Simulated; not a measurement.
# Si2Ge2H: the cost of one run

Method: DFT PBE+D3(BJ), scalar-relativistic, plane waves, PAW.

17 further runs of the same task are left out: 1 that didn't finish, 16 set aside as unsound or not needed. Runs told in other sessions of the task aren't counted.

## (1) Starting point

The structure is trigonal, space group P3m1 (No. 156). Conventional cell: a = 3.921 Å, b = 3.921 Å, c = 28.000 Å, α = 90.00°, β = 90.00°, γ = 120.00°. Si (site symmetry 3m) is surrounded by 3 Ge at 2.34 Å. Around Ge (site symmetry 3m) lie 3 Si at 2.34 Å.

Structure file:

```xyz
2
Lattice="3.9207 0.0000 0.0000 -1.9603 3.3954 0.0000 0.0000 0.0000 28.0000" Properties=species:S:1:pos:R:3 pbc="T T T"
Si    0.0000    2.2636   14.2940
Ge    1.9603    1.1318   13.7060
```

This sheet was relaxed beforehand with the same method; its gap on the mesh is 0.01 eV.

## (3) Setting up the map

Atoms count from 1 in the order of the input.

H2 lies flat over one site of a rigid substrate while its bond length and height are varied.

The axes are (1) distance H9-H10: 8 values from 0.650 to 2.650 Å; (2) height of the H2 axis above the plane of Si1: 9 values from 0.45 to 3.60 Å.

Nothing else is relaxed. Points are written as (first, second).

(The set-up runs are not shown.)

## (4) Grid point (0.650 Å, 1.73 Å)

The input, input.yaml:

```yaml
crystal:
  lattice:
    - [7.8413034533, -1.0e-10, 0.0]
    - [-3.9206517266, 6.7907679894, 0.0]
    - [0.0, 0.0, 18.5880094219]
  atoms:
    - { symbol: Si, position: [0.1666666667, 0.3333333333, 0.246826291] }
    - { symbol: Si, position: [0.1666666667, 0.8333333333, 0.246826291] }
    - { symbol: Si, position: [0.6666666667, 0.3333333333, 0.246826291] }
    - { symbol: Si, position: [0.6666666667, 0.8333333333, 0.246826291] }
    - { symbol: Ge, position: [0.3333333333, 0.1666666667, 0.2151924883] }
    - { symbol: Ge, position: [0.3333333333, 0.6666666667, 0.2151924883] }
    - { symbol: Ge, position: [0.8333333333, 0.1666666667, 0.2151924883] }
    - { symbol: Ge, position: [0.8333333333, 0.6666666667, 0.2151924883] }
    - { symbol: H, position: [0.1252194759, 0.3333333333, 0.3398970421] }
    - { symbol: H, position: [0.2081138574, 0.3333333333, 0.3398970421] }
basis:
  ecutwfc: 420
kpoints:
  mp_grid: { grid: [6, 6, 1] }
hamiltonian:
  xc: pbe
  pseudopotentials: { kind: paw, paw: { folder: soft_1 } }
  dispersion: d3bj
scf:
  occupations: { method: gaussian, width: 0.1 }
output:
  forces: true
  eigenvalues: true
  write_density: true
  write_potential: true
  elf: true
  volumetric_format: npy
efield:
  axis: 3
  dipole_correction: true
  ramp_width: 0.04
```

On the command line:

```
> dft run input.yaml --threads 1 --pin off --max-ram 3072MiB --backend cpu --events-out ev --progress --plain --runs-dir out
```

What time and memory should one allow on 1 thread of Arm Neoverse V2, shared host?

About 72 s, with a peak of 1 GiB.
